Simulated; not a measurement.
# CdH2: what a guessed cell relaxes into

The task: take a trial cell of CdH2 to zero force and stress.

Method: DFT PBE, scalar-relativistic, plane waves, PAW.

## (1) The starting structure

It takes space group P4/mmm (No. 123, tetragonal). Conventional cell: a = 3.296 Å, b = 3.296 Å, c = 4.213 Å, α = 90.00°, β = 90.00°, γ = 90.00°. Cd (site symmetry 4/mmm) is surrounded by 6 H at 2.11 to 2.33 Å. H (site symmetry 4/mmm) has 4 Cd at 2.33 Å as nearest neighbours. H (site symmetry 4/mmm) is surrounded by 2 Cd at 2.11 Å.

As a file:

```cif
data_structure
_symmetry_space_group_name_H-M 'P 1'
_symmetry_Int_Tables_number 1
_cell_length_a 3.2955
_cell_length_b 3.2955
_cell_length_c 4.2129
_cell_angle_alpha 90.000
_cell_angle_beta 90.000
_cell_angle_gamma 90.000
_cell_volume 45.75
loop_
_atom_site_label
_atom_site_type_symbol
_atom_site_fract_x
_atom_site_fract_y
_atom_site_fract_z
_atom_site_occupancy
Cd1 Cd 0.00000 0.00000 0.50000 1
H1 H 0.50000 0.50000 0.50000 1
H2 H 0.00000 0.00000 0.00000 1
```

The cell is invented: random cell by space group and Wyckoff sites (P4/mmm, No. 123). The dimensions are guesses.

## (2) Probe: one point on a coarse mesh

input.yaml reads:

```yaml
crystal:
  lattice:
    - [3.29550016, 0.0, 0.0]
    - [0.0, 3.29550016, 0.0]
    - [0.0, 0.0, 4.21289187]
  atoms:
    - { symbol: Cd, position: [0.0, 0.0, 0.5] }
    - { symbol: H, position: [0.5, 0.5, 0.5] }
    - { symbol: H, position: [0.0, 0.0, 0.0] }
basis:
  ecutwfc: 420
kpoints:
  mp_grid: { grid: [6, 6, 4] }
hamiltonian:
  xc: pbe
scf:
  occupations: { method: gaussian, width: 0.1 }
  lower_state_search: "off"
output:
  forces: true
  stress: true
  eigenvalues: true
```

On the command line:

```bash
$ dft run input.yaml --threads 1 --pin off --max-ram 2048MiB --backend cpu --events-out ev --progress --plain --runs-dir out
```

Output (excerpt; [...] marks lines left out):

```text
Warning: RAYON_NUM_THREADS=1 ignored (pool sized by the plan → 1); use --threads N
[...]
Pseudopotentials: kind: paw
Pseudopotential: Cd, paw, valence charge 20, recommended cutoff 420 eV (normal), Cd.paw
Pseudopotential: H, paw, valence charge 1, recommended cutoff 420 eV (normal), H.paw
Functional definition: PBE
[...]
Crystal: 3 atoms, lattice volume = 45.753 Å³
Basis set: ecut = 420 eV, 887 PW (Γ), exchange–correlation on 48×48×60 points (8 copies of the dense FFT grid, shifted against one another)
Bands: 15, of which v1, the nominal top of the filled ones, is band 11 counted from 1 (10 counted from 0)
Symmetry: 16 space group operations
Space group: P4/mmm (ITA 123), of the structure as read, at distance tolerance 3.6e-5 Å
k-points: 30 of 144
[...]
SCF iter   1: F=—  HF=-8284.817009 eV  |F-HF|=—  |Δ(HF+E_count)|=         —  Δρ=2.90e-3  dr2=6.27e-3  ethr=1.77e-3  ⟨swp⟩=5.6  Hψ=2157  notcnv=0
[...]
SCF iter   6: F=-8284.816043 eV  HF=-8284.816043 eV  |F-HF|=2.85e-8  |Δ(HF+E_count)|=   6.15e-7  Δρ=4.92e-6  dr2=8.06e-9  ethr=4.55e-10  ⟨swp⟩=5.2  Hψ=1924  notcnv=0
[...]
SCF converged after 6 iterations
Free energy (F): -8284.816043 eV
[...]
E sigma→0 (E₀):  -8284.815085 eV
Entropy (-TS):   -0.001915 eV (-0.638 meV/atom)
Fermi energy:    4.779986 eV
[...]
--- Forces (eV/Å), atoms counted from 1 ---
  atom   1  Cd    -0.00000000     0.00000000     0.00000000
  atom   2  H      0.00000000     0.00000000     0.00000000
  atom   3  H     -0.00000000     0.00000000     0.00000000
[...]
--- Stress (GPa, compression-positive) ---
       -4.342622       0.000000       0.000000
        0.000000      -4.342622       0.000000
        0.000000       0.000000     -13.966598
  P = ⅓ Tr σ = -7.5506 GPa (-75.506 kbar)
--- Band table (eV; the first three rows and the last of 30) ---
  k-point 0: bands = ["-97.4466", "-58.5242", "-58.5242", "-58.4598", "-3.9257", "-3.7790", "-3.1208", "-3.1208", "-3.1038", "-2.2866", "5.2191", "8.3874", "12.2777", "13.0441", "13.0441"]
[...]
```

Run time: 0.97 s. Hardware: 1 thread of Arm Neoverse V2, shared host; peak memory 0.28 GiB.

The probe gives pressure -7.6 GPa, largest force 0.00 eV/Å, gap on this mesh none (metal). A guess like this is first relaxed loosely on the coarse mesh.

## (3) Coarse relaxation

input.yaml: that of step 2 with these lines changed.

```diff
@@ -22 +22,6 @@
   eigenvalues: true
+relax:
+  adjacent_minimum: "off"
+  f_tol: 0.04
+  max_steps: 70
+  cell: { stress_tol: 0.4 }
```

On the command line:

```bash
$ dft run input.yaml --threads 1 --pin off --max-ram 2048MiB --backend cpu --events-out ev --progress --plain --runs-dir out
```

Output:

```text
Warning: RAYON_NUM_THREADS=1 ignored (pool sized by the plan → 1); use --threads N
Engine: dft, aarch64-unknown-linux-gnu
Pseudopotentials: kind: paw
Pseudopotential: Cd, paw, valence charge 20, recommended cutoff 420 eV (normal), Cd.paw
Pseudopotential: H, paw, valence charge 1, recommended cutoff 420 eV (normal), H.paw
Functional definition: PBE
  parameter kappa = 0.804
  parameter beta = 0.06672455060314922
  exchange = pbe_x(kappa = kappa, mu = beta*pi^2/3)
  correlation = pbe_c(beta = beta)
Crystal: 3 atoms, lattice volume = 45.753 Å³
Basis set: ecut = 420 eV, 887 PW (Γ), exchange–correlation on 48×48×60 points (8 copies of the dense FFT grid, shifted against one another)
Bands: 15, of which v1, the nominal top of the filled ones, is band 11 counted from 1 (10 counted from 0)
Symmetry: 16 space group operations
Space group: P4/mmm (ITA 123), of the structure as read, at distance tolerance 3.6e-5 Å
k-points: 30 of 144
Non-local potential: Cd, projectors of the file, l = 0: 3, l = 1: 2, l = 2: 2, l = 3: 1
Non-local potential: H, projectors of the file, l = 0: 2, l = 1: 1
PAW form: soft (Blöchl's): semilocal exchange-correlation on the pseudo side does not see the compensation charge
PAW one-centre angular grid: Cd, 590 points (default); XC on 64 Gauss nodes
PAW one-centre angular grid: H, 110 points (default); XC on 64 Gauss nodes
Initial density: superposition of atomic densities (neutral atoms: chi_scale 0, normalization atom), corrected by the library's trained network
Initial wavefunctions: pseudopotential atomic-orbital guess
Functional: x = pbe(κ = 0.804, μ = 0.2195149727645171), c = pbe(β = 0.06672455060314922)
SCF iter   1: F=—  HF=-8284.817009 eV  |F-HF|=—  |Δ(HF+E_count)|=         —  Δρ=2.90e-3  dr2=6.27e-3  ethr=1.77e-3  ⟨swp⟩=5.6  Hψ=2157  notcnv=0
preconditioner: auto → none  [insulator: Δε(μ)=0.136 eV  Ē_g=12.650 eV  σ=0.100 eV  W_gap=0.61  n_scr=6 (ndim 8)  ℏωp=20.5 eV  f_vac=0.144  D(μ)=0.39/eV (n_scr^D=0)  ε∞_Penn≈3.6]
SCF iter   2: F=—  HF=-8284.815854 eV  |F-HF|=—  |Δ(HF+E_count)|=   1.16e-3  Δρ=9.55e-4  dr2=2.95e-4  ethr=2.85e-5  ⟨swp⟩=1.9  Hψ=760  notcnv=0
SCF iter   3: F=—  HF=-8284.815950 eV  |F-HF|=—  |Δ(HF+E_count)|=   9.61e-5  Δρ=3.91e-4  dr2=4.63e-5  ethr=1.34e-6  ⟨swp⟩=2.7  Hψ=662  notcnv=0
SCF iter   4: F=—  HF=-8284.816037 eV  |F-HF|=—  |Δ(HF+E_count)|=   8.78e-5  Δρ=1.52e-4  dr2=8.80e-6  ethr=2.10e-7  ⟨swp⟩=2.0  Hψ=648  notcnv=0
SCF iter   5: F=—  HF=-8284.816042 eV  |F-HF|=—  |Δ(HF+E_count)|=   4.60e-6  Δρ=3.00e-5  dr2=2.65e-7  ethr=4.00e-8  ⟨swp⟩=2.0  Hψ=660  notcnv=0
SCF iter   6: F=-8284.816043 eV  HF=-8284.816043 eV  |F-HF|=2.85e-8  |Δ(HF+E_count)|=   6.15e-7  Δρ=4.92e-6  dr2=8.06e-9  ethr=4.55e-10  ⟨swp⟩=5.2  Hψ=1924  notcnv=0
SCF 1 converged in 6 iterations: F = -8284.816043 eV  dr2 = 8.06e-9
relax step   1: F+E_penalty+E_count = -8284.81604271 eV  Δ(F+E_penalty+E_count) = +0.000e0 eV  max|allowed force component| = 6.574e-31 eV/Å  Δτ_max = 0.0000 Å  P = -7.551 GPa  Ω = 45.753 Å³  (6 SCF iters, dr2 threshold 1.00e-7 eV, accepted)
Crystal: 3 atoms, lattice volume = 42.149 Å³
Basis set: ecut = 420 eV, 829 PW (Γ), exchange–correlation on 48×48×60 points (8 copies of the dense FFT grid, shifted against one another)
Initial density: handed on by an earlier stage of this run
Initial wavefunctions: those handed on with the density
iter 1 solved again at ethr=6.53e-5 eV; its pass at ethr=3.10e-3 eV (dr2=1.44e-2 eV) is discarded
SCF iter   1: F=—  HF=-8285.026382 eV  |F-HF|=—  |Δ(HF+E_count)|=         —  Δρ=6.13e-3  dr2=1.49e-2  ethr=6.53e-5  ⟨swp⟩=1.0  Hψ=2866  notcnv=0
preconditioner: auto → none  [insulator: Δε(μ)=0.185 eV  Ē_g=12.968 eV  σ=0.100 eV  W_gap=0.71  n_scr=6 (ndim 8)  ℏωp=21.4 eV  f_vac=0.112  D(μ)=0.30/eV (n_scr^D=0)  ε∞_Penn≈3.7]
SCF iter   2: F=—  HF=-8285.022364 eV  |F-HF|=—  |Δ(HF+E_count)|=   4.02e-3  Δρ=1.73e-3  dr2=1.21e-3  ethr=6.53e-5  ⟨swp⟩=2.1  Hψ=655  notcnv=0
SCF iter   3: F=—  HF=-8285.022110 eV  |F-HF|=—  |Δ(HF+E_count)|=   2.53e-4  Δρ=7.24e-4  dr2=1.81e-4  ethr=5.50e-6  ⟨swp⟩=2.8  Hψ=1025  notcnv=0
SCF iter   4: F=—  HF=-8285.022146 eV  |F-HF|=—  |Δ(HF+E_count)|=   3.56e-5  Δρ=1.40e-4  dr2=6.80e-6  ethr=8.23e-7  ⟨swp⟩=2.8  Hψ=656  notcnv=0
SCF iter   5: F=—  HF=-8285.022151 eV  |F-HF|=—  |Δ(HF+E_count)|=   5.39e-6  Δρ=2.54e-5  dr2=3.11e-7  ethr=3.09e-8  ⟨swp⟩=2.0  Hψ=509  notcnv=0
SCF iter   6: F=-8285.022151 eV  HF=-8285.022151 eV  |F-HF|=3.71e-8  |Δ(HF+E_count)|=   6.59e-8  Δρ=8.06e-6  dr2=1.44e-8  ethr=1.36e-9  ⟨swp⟩=5.2  Hψ=1900  notcnv=0
SCF 2 converged in 6 iterations: F = -8285.022151 eV  dr2 = 1.44e-8
relax step   2: F+E_penalty+E_count = -8285.02215140 eV  Δ(F+E_penalty+E_count) = -2.061e-1 eV  max|allowed force component| = 7.432e-31 eV/Å  Δτ_max = 0.0000 Å  P = -5.568 GPa  Ω = 42.149 Å³  energy of the carried Pulay correction = +2.495e-3 eV  (6 SCF iters, dr2 threshold 3.00e-7 eV, accepted)
Crystal: 3 atoms, lattice volume = 38.946 Å³
Basis set: ecut = 420 eV, 773 PW (Γ), exchange–correlation on 48×48×60 points (8 copies of the dense FFT grid, shifted against one another)
iter 1 solved again at ethr=7.03e-5 eV; its pass at ethr=3.10e-3 eV (dr2=1.55e-2 eV) is discarded
SCF iter   1: F=—  HF=-8285.146875 eV  |F-HF|=—  |Δ(HF+E_count)|=         —  Δρ=6.81e-3  dr2=1.61e-2  ethr=7.03e-5  ⟨swp⟩=1.0  Hψ=2861  notcnv=0
preconditioner: auto → none  [insulator: Δε(μ)=0.240 eV  Ē_g=13.348 eV  σ=0.100 eV  W_gap=0.74  n_scr=6 (ndim 8)  ℏωp=22.3 eV  f_vac=0.092  D(μ)=0.26/eV (n_scr^D=0)  ε∞_Penn≈3.8]
SCF iter   2: F=—  HF=-8285.142550 eV  |F-HF|=—  |Δ(HF+E_count)|=   4.33e-3  Δρ=2.09e-3  dr2=1.45e-3  ethr=7.03e-5  ⟨swp⟩=2.1  Hψ=669  notcnv=0
SCF iter   3: F=—  HF=-8285.142262 eV  |F-HF|=—  |Δ(HF+E_count)|=   2.88e-4  Δρ=8.27e-4  dr2=2.15e-4  ethr=6.57e-6  ⟨swp⟩=2.8  Hψ=1013  notcnv=0
SCF iter   4: F=—  HF=-8285.142273 eV  |F-HF|=—  |Δ(HF+E_count)|=   1.09e-5  Δρ=1.54e-4  dr2=7.13e-6  ethr=9.78e-7  ⟨swp⟩=2.9  Hψ=660  notcnv=0
SCF iter   5: F=-8285.142279 eV  HF=-8285.142279 eV  |F-HF|=6.18e-10  |Δ(HF+E_count)|=   5.50e-6  Δρ=2.32e-5  dr2=2.41e-7  ethr=1.36e-9  ⟨swp⟩=4.1  Hψ=2317  notcnv=0
SCF 3 converged in 5 iterations: F = -8285.142279 eV  dr2 = 2.41e-7
relax step   3: F+E_penalty+E_count = -8285.14227891 eV  Δ(F+E_penalty+E_count) = -1.201e-1 eV  max|allowed force component| = 1.618e-31 eV/Å  Δτ_max = 0.0000 Å  P = -2.430 GPa  Ω = 38.946 Å³  energy of the carried Pulay correction = +4.891e-3 eV  (5 SCF iters, dr2 threshold 3.00e-7 eV, accepted)
Crystal: 3 atoms, lattice volume = 36.854 Å³
Basis set: ecut = 420 eV, 709 PW (Γ), exchange–correlation on 48×48×60 points (8 copies of the dense FFT grid, shifted against one another)
iter 1 solved again at ethr=3.07e-5 eV; its pass at ethr=3.10e-3 eV (dr2=6.75e-3 eV) is discarded
SCF iter   1: F=—  HF=-8285.162685 eV  |F-HF|=—  |Δ(HF+E_count)|=         —  Δρ=4.56e-3  dr2=7.09e-3  ethr=3.07e-5  ⟨swp⟩=1.0  Hψ=2829  notcnv=0
preconditioner: auto → none  [insulator: Δε(μ)=0.259 eV  Ē_g=13.663 eV  σ=0.100 eV  W_gap=0.75  n_scr=6 (ndim 8)  ℏωp=22.9 eV  f_vac=0.088  D(μ)=0.25/eV (n_scr^D=0)  ε∞_Penn≈3.8]
SCF iter   2: F=—  HF=-8285.160611 eV  |F-HF|=—  |Δ(HF+E_count)|=   2.07e-3  Δρ=1.38e-3  dr2=5.96e-4  ethr=3.07e-5  ⟨swp⟩=2.0  Hψ=647  notcnv=0
SCF iter   3: F=—  HF=-8285.160458 eV  |F-HF|=—  |Δ(HF+E_count)|=   1.54e-4  Δρ=4.90e-4  dr2=8.04e-5  ethr=2.71e-6  ⟨swp⟩=2.7  Hψ=829  notcnv=0
SCF iter   4: F=—  HF=-8285.160450 eV  |F-HF|=—  |Δ(HF+E_count)|=   7.47e-6  Δρ=8.64e-5  dr2=2.50e-6  ethr=3.65e-7  ⟨swp⟩=2.6  Hψ=616  notcnv=0
SCF iter   5: F=-8285.160453 eV  HF=-8285.160453 eV  |F-HF|=2.42e-8  |Δ(HF+E_count)|=   2.10e-6  Δρ=1.60e-5  dr2=1.00e-7  ethr=1.36e-9  ⟨swp⟩=6.4  Hψ=2219  notcnv=0
SCF 4 converged in 5 iterations: F = -8285.160453 eV  dr2 = 1.00e-7
relax step   4: F+E_penalty+E_count = -8285.16045257 eV  Δ(F+E_penalty+E_count) = -1.817e-2 eV  max|allowed force component| = 1.452e-30 eV/Å  Δτ_max = 0.0000 Å  P = +0.365 GPa  Ω = 36.854 Å³  energy of the carried Pulay correction = +6.551e-3 eV  (5 SCF iters, dr2 threshold 3.00e-7 eV, accepted)
Crystal: 3 atoms, lattice volume = 37.141 Å³
Basis set: ecut = 420 eV, 733 PW (Γ), exchange–correlation on 48×48×60 points (8 copies of the dense FFT grid, shifted against one another)
iter 1 solved again at ethr=5.06e-7 eV; its pass at ethr=3.10e-3 eV (dr2=1.11e-4 eV) is discarded
SCF iter   1: F=—  HF=-8285.160598 eV  |F-HF|=—  |Δ(HF+E_count)|=         —  Δρ=5.56e-4  dr2=1.16e-4  ethr=5.06e-7  ⟨swp⟩=2.0  Hψ=2759  notcnv=0
preconditioner: auto → none  [insulator: Δε(μ)=0.261 eV  Ē_g=13.685 eV  σ=0.100 eV  W_gap=0.75  n_scr=6 (ndim 8)  ℏωp=22.8 eV  f_vac=0.099  D(μ)=0.25/eV (n_scr^D=0)  ε∞_Penn≈3.8]
SCF iter   2: F=—  HF=-8285.160568 eV  |F-HF|=—  |Δ(HF+E_count)|=   3.04e-5  Δρ=1.77e-4  dr2=9.45e-6  ethr=5.06e-7  ⟨swp⟩=2.0  Hψ=649  notcnv=0
SCF iter   3: F=—  HF=-8285.160566 eV  |F-HF|=—  |Δ(HF+E_count)|=   1.92e-6  Δρ=6.13e-5  dr2=1.25e-6  ethr=4.30e-8  ⟨swp⟩=2.5  Hψ=789  notcnv=0
SCF iter   4: F=-8285.160566 eV  HF=-8285.160566 eV  |F-HF|=5.07e-8  |Δ(HF+E_count)|=   1.50e-7  Δρ=1.36e-5  dr2=5.68e-8  ethr=1.36e-9  ⟨swp⟩=5.0  Hψ=2030  notcnv=0
SCF 5 converged in 4 iterations: F = -8285.160566 eV  dr2 = 5.68e-8
relax step   5: F+E_penalty+E_count = -8285.16056629 eV  Δ(F+E_penalty+E_count) = -1.137e-4 eV  max|allowed force component| = 2.716e-30 eV/Å  Δτ_max = 0.0000 Å  P = -0.004 GPa  Ω = 37.141 Å³  energy of the carried Pulay correction = +6.320e-3 eV  (4 SCF iters, dr2 threshold 3.00e-7 eV, accepted)
Basis set: ecut = 420 eV, 733 PW (Γ), exchange–correlation on 48×48×50 points (8 copies of the dense FFT grid, shifted against one another)
Initial wavefunctions: pseudopotential atomic-orbital guess (no wavefunctions were taken with the density)
iter 1 solved again at ethr=6.83e-8 eV; its pass at ethr=3.10e-3 eV (dr2=1.50e-5 eV) is discarded
SCF iter   1: F=—  HF=-8285.156199 eV  |F-HF|=—  |Δ(HF+E_count)|=         —  Δρ=5.45e-4  dr2=1.44e-5  ethr=6.83e-8  ⟨swp⟩=3.1  Hψ=3271  notcnv=0
preconditioner: auto → none  [insulator: Δε(μ)=0.261 eV  Ē_g=13.678 eV  σ=0.100 eV  W_gap=0.75  n_scr=6 (ndim 8)  ℏωp=22.8 eV  f_vac=0.096  D(μ)=0.25/eV (n_scr^D=0)  ε∞_Penn≈3.8]
SCF iter   2: F=—  HF=-8285.156249 eV  |F-HF|=—  |Δ(HF+E_count)|=   4.93e-5  Δρ=2.58e-4  dr2=4.08e-6  ethr=6.54e-8  ⟨swp⟩=2.0  Hψ=713  notcnv=0
SCF iter   3: F=—  HF=-8285.156259 eV  |F-HF|=—  |Δ(HF+E_count)|=   1.04e-5  Δρ=8.68e-5  dr2=1.02e-6  ethr=1.86e-8  ⟨swp⟩=2.0  Hψ=660  notcnv=0
SCF iter   4: F=—  HF=-8285.156259 eV  |F-HF|=—  |Δ(HF+E_count)|=   5.24e-8  Δρ=1.13e-5  dr2=8.65e-9  ethr=4.64e-9  ⟨swp⟩=2.0  Hψ=723  notcnv=0
SCF iter   5: F=-8285.156259 eV  HF=-8285.156259 eV  |F-HF|=3.97e-10  |Δ(HF+E_count)|=   3.60e-8  Δρ=1.08e-6  dr2=8.07e-11  ethr=8.73e-12  ⟨swp⟩=4.0  Hψ=1415  notcnv=0
SCF 6 converged in 5 iterations: F = -8285.156259 eV  dr2 = 8.07e-11
relax step   6: F+E_penalty+E_count = -8285.15625895 eV  Δ(F+E_penalty+E_count) = +4.307e-3 eV  max|allowed force component| = 6.574e-32 eV/Å  Δτ_max = 0.0000 Å  P = -0.080 GPa  Ω = 37.141 Å³  stress off target by 8.22e-2 GPa  SCF on the basis re-selected at this cell (its energy is not comparable with the rows above)  (5 SCF iters)
basis re-selected at this cell: Δ(F+E_penalty+E_count) = +4.307e-3 eV, ΔP = -0.075 GPa vs the last step (what re-selecting the basis moved, of the pressure what is left beyond the Pulay correction that the steps carried, after the strain that the cell walked since its last selection, with what the two solves' SCF thresholds leave and, on support functions, any second-order correction that the steps lacked; it is no measure of the basis error at this ecutwfc). The dense FFT grid was sized anew with the basis: this SCF ran on 24×24×25 points, the steps before it on 24×24×30, so part of this shift can come from that change (see relax.cell in the input reference). This SCF's stress stands 8.22e-2 GPa from its target on what of the cell is left free (relax.cell.stress_tol is 4.00e-1 GPa) and its largest allowed force component is 6.57e-32 eV/Å (relax.f_tol is 4.00e-2 eV/Å): within both
SCF converged after 5 iterations
Free energy (F): -8285.156259 eV
Harris-Foulkes:  -8285.156259 eV  (|F-HF|=3.97e-10)
Internal energy: -8285.154991 eV  (E = F + TS)
E sigma→0 (E₀):  -8285.155625 eV
Entropy (-TS):   -0.001268 eV (-0.423 meV/atom)
Fermi energy:    7.591633 eV
--- Per-component energies (eV) ---
  E_band       = -525.436648
  E_kinetic    = 529.835751
  E_local      = -3812.940190  (includes V_loc(G=0)·N_el)
  E_nonlocal   = 35.725611
  E_hartree    = 1753.035772
  E_xc         = -194.011342
  E_vxc        = -243.960594  (∫ρ·V_xc dr)
  E_paw        = -4083.531250  (= ΣΔE_a)
  E_vpaw       = -540.166491  (= ΣTr[D̂ρ^β])
  E_aug_tail   = -0.002199  (compensation charges beyond the density's cutoff)
  E_ewald      = -2513.267144
  E_smearing   = -0.001268  (= −TS)
  E_closure    = -0.000000  (closes the sum)
  Σ components = -8285.156259   (vs F -8285.156259, Δ=0.00e0)
--- Forces (eV/Å), atoms counted from 1 ---
  atom   1  Cd    -0.00000000     0.00000000     0.00000000
  atom   2  H      0.00000000     0.00000000     0.00000000
  atom   3  H      0.00000000     0.00000000     0.00000000
  max |Σ_I F_I| component: 9.86e-32 eV/Å
--- Stress (GPa, compression-positive) ---
       -0.082168       0.000000       0.000000
        0.000000      -0.082168       0.000000
        0.000000       0.000000      -0.074475
  P = ⅓ Tr σ = -0.0796 GPa (-0.796 kbar)
--- Band table (eV; the first three rows and the last of 30) ---
  k-point 0: bands = ["-95.1724", "-56.2366", "-56.2366", "-56.2058", "-2.2546", "-1.6462", "-1.1627", "-0.8155", "-0.8155", "-0.7513", "8.5013", "11.8929", "15.6169", "15.6169", "16.7367"]
  k-point 1: bands = ["-95.1724", "-56.2366", "-56.2366", "-56.2071", "-1.9792", "-1.6371", "-0.8560", "-0.8560", "-0.7490", "-0.5298", "5.6156", "12.7828", "16.2724", "16.2724", "16.6325"]
  k-point 2: bands = ["-95.1723", "-56.2366", "-56.2366", "-56.2084", "-1.8073", "-1.6280", "-0.8960", "-0.8960", "-0.7469", "1.3426", "2.4147", "13.7201", "14.7955", "17.2151", "17.2151"]
  k-point 29: bands = ["-95.1708", "-56.2513", "-56.2513", "-56.2061", "-1.9632", "-1.2258", "-1.2258", "-0.8432", "-0.4800", "4.6779", "7.1472", "10.0332", "10.0332", "10.7386", "14.9513"]
--- Relaxed structure (5 steps of the walk, 5 accepted, 1 SCFs on fresh bases) ---
  F+E_penalty+E_count = -8285.15625895 eV   max|allowed force component| = 6.574e-32 eV/Å   (the final SCF, on the basis selected at the relaxed cell)
  cell:  # Å, volume = 37.1406 Å³
    - [3.1631966694495706, 9.760008217539034e-34, 0.0]
    - [9.760008217539034e-34, 3.1631966694495706, 0.0]
    - [0.0, 0.0, 3.711900644267938]
  atoms:
    - { symbol: Cd, position: [3.966468380066423e-36, 9.511914580495016e-37, 0.5] }
    - { symbol: H, position: [0.5, 0.5, 0.5] }
    - { symbol: H, position: [1.084358262176432e-36, 3.8047658321980075e-38, 0.0] }
```

Run time: 6.3 s. Hardware: 1 thread of Arm Neoverse V2, shared host; peak memory 0.29 GiB.

Relaxation path:

```csv
step,energy from step 1 (eV/cell),largest force component (eV/Å),pressure (GPa),volume (Å³)
1,0.0000,0.0000,-7.55,45.75
2,-0.2061,0.0000,-5.57,42.15
3,-0.3262,0.0000,-2.43,38.95
4,-0.3444,0.0000,0.36,36.85
5,-0.3445,0.0000,0.00,37.14
6,-0.3402,0.0000,-0.08,37.14
```

Step 1 is the start. Step 6 repeats the geometry before it on a plane-wave basis chosen anew for that cell, so its energy need not be comparable with the rows above.

|  | before | after | change |
| --- | --- | --- | --- |
| a (Å) | 3.296 | 3.163 | -4.0 % |
| b (Å) | 3.296 | 3.163 | -4.0 % |
| c (Å) | 4.213 | 3.712 | -11.9 % |
| volume (Å³/atom) | 15.25 | 12.38 | -18.8 % |
| shortest distance (Å) | 2.106 | 1.856 | -11.9 % |
| space group (0.01 Å) | P4/mmm | P4/mmm | same |

The run keeps the 16 symmetry operations of the start, so it could not have lowered the symmetry.

## (4) Another rough relaxation

The end of the coarse run is made exact in the group found at a tolerance of 0.06 Å and reduced to its primitive cell.

input.yaml: that of step 3 with these lines changed.

```diff
@@ -2,5 +2,5 @@
   lattice:
-    - [3.29550016, 0.0, 0.0]
-    - [0.0, 3.29550016, 0.0]
-    - [0.0, 0.0, 4.21289187]
+    - [3.1631966694, 0.0, 0.0]
+    - [0.0, 3.1631966694, 0.0]
+    - [0.0, 0.0, 3.7119006443]
   atoms:
@@ -12,3 +12,3 @@
 kpoints:
-  mp_grid: { grid: [6, 6, 4] }
+  mp_grid: { grid: [6, 6, 6] }
 hamiltonian:
```

On the command line:

```bash
$ dft run input.yaml --threads 1 --pin off --max-ram 2048MiB --backend cpu --events-out ev --progress --plain --runs-dir out
```

Output (excerpt; [...] marks lines left out):

```text
[...]
relax step   2: F+E_penalty+E_count = -8285.12878354 eV  Δ(F+E_penalty+E_count) = -1.601e-9 eV  max|allowed force component| = 6.574e-32 eV/Å  Δτ_max = 0.0000 Å  P = +0.009 GPa  Ω = 37.141 Å³  stress off target by 1.67e-1 GPa  SCF on the basis re-selected at this cell (its energy is not [...]
SCF converged after 3 iterations
Free energy (F): -8285.128784 eV
[...]
E sigma→0 (E₀):  -8285.128360 eV
Entropy (-TS):   -0.000846 eV (-0.282 meV/atom)
Fermi energy:    7.607532 eV
[...]
--- Forces (eV/Å), atoms counted from 1 ---
  atom   1  Cd     0.00000000     0.00000000     0.00000000
  atom   2  H     -0.00000000    -0.00000000     0.00000000
  atom   3  H     -0.00000000     0.00000000     0.00000000
[...]
--- Stress (GPa, compression-positive) ---
       -0.069597       0.000000       0.000000
        0.000000      -0.069597       0.000000
        0.000000       0.000000       0.166899
  P = ⅓ Tr σ = 0.0092 GPa (0.092 kbar)
--- Band table (eV; the first three rows and the last of 40) ---
  k-point 0: bands = ["-95.1826", "-56.2515", "-56.2515", "-56.2102", "-2.2566", "-1.6643", "-1.1577", "-0.8269", "-0.8269", "-0.7682", "8.5195", "11.8954", "15.6168", "15.6168", "16.7394"]
[...]
--- Relaxed structure (1 steps of the walk, 1 accepted, 1 SCFs on fresh bases) ---
  F+E_penalty+E_count = -8285.12878354 eV   max|allowed force component| = 6.574e-32 eV/Å   (the final SCF, on the basis selected at the relaxed cell)
  cell:  # Å, volume = 37.1406 Å³
    - [3.1631966694, 0.0, 0.0]
    - [0.0, 3.1631966694, 0.0]
    - [0.0, 0.0, 3.7119006443]
  atoms:
    - { symbol: Cd, position: [0.0, 0.0, 0.49999999999999994] }
    - { symbol: H, position: [0.5, 0.5, 0.49999999999999994] }
    - { symbol: H, position: [0.0, 0.0, 0.0] }
```

Run time: 2.5 s. Hardware: 1 thread of Arm Neoverse V2, shared host; peak memory 0.29 GiB.

[end of part 1 of 2]
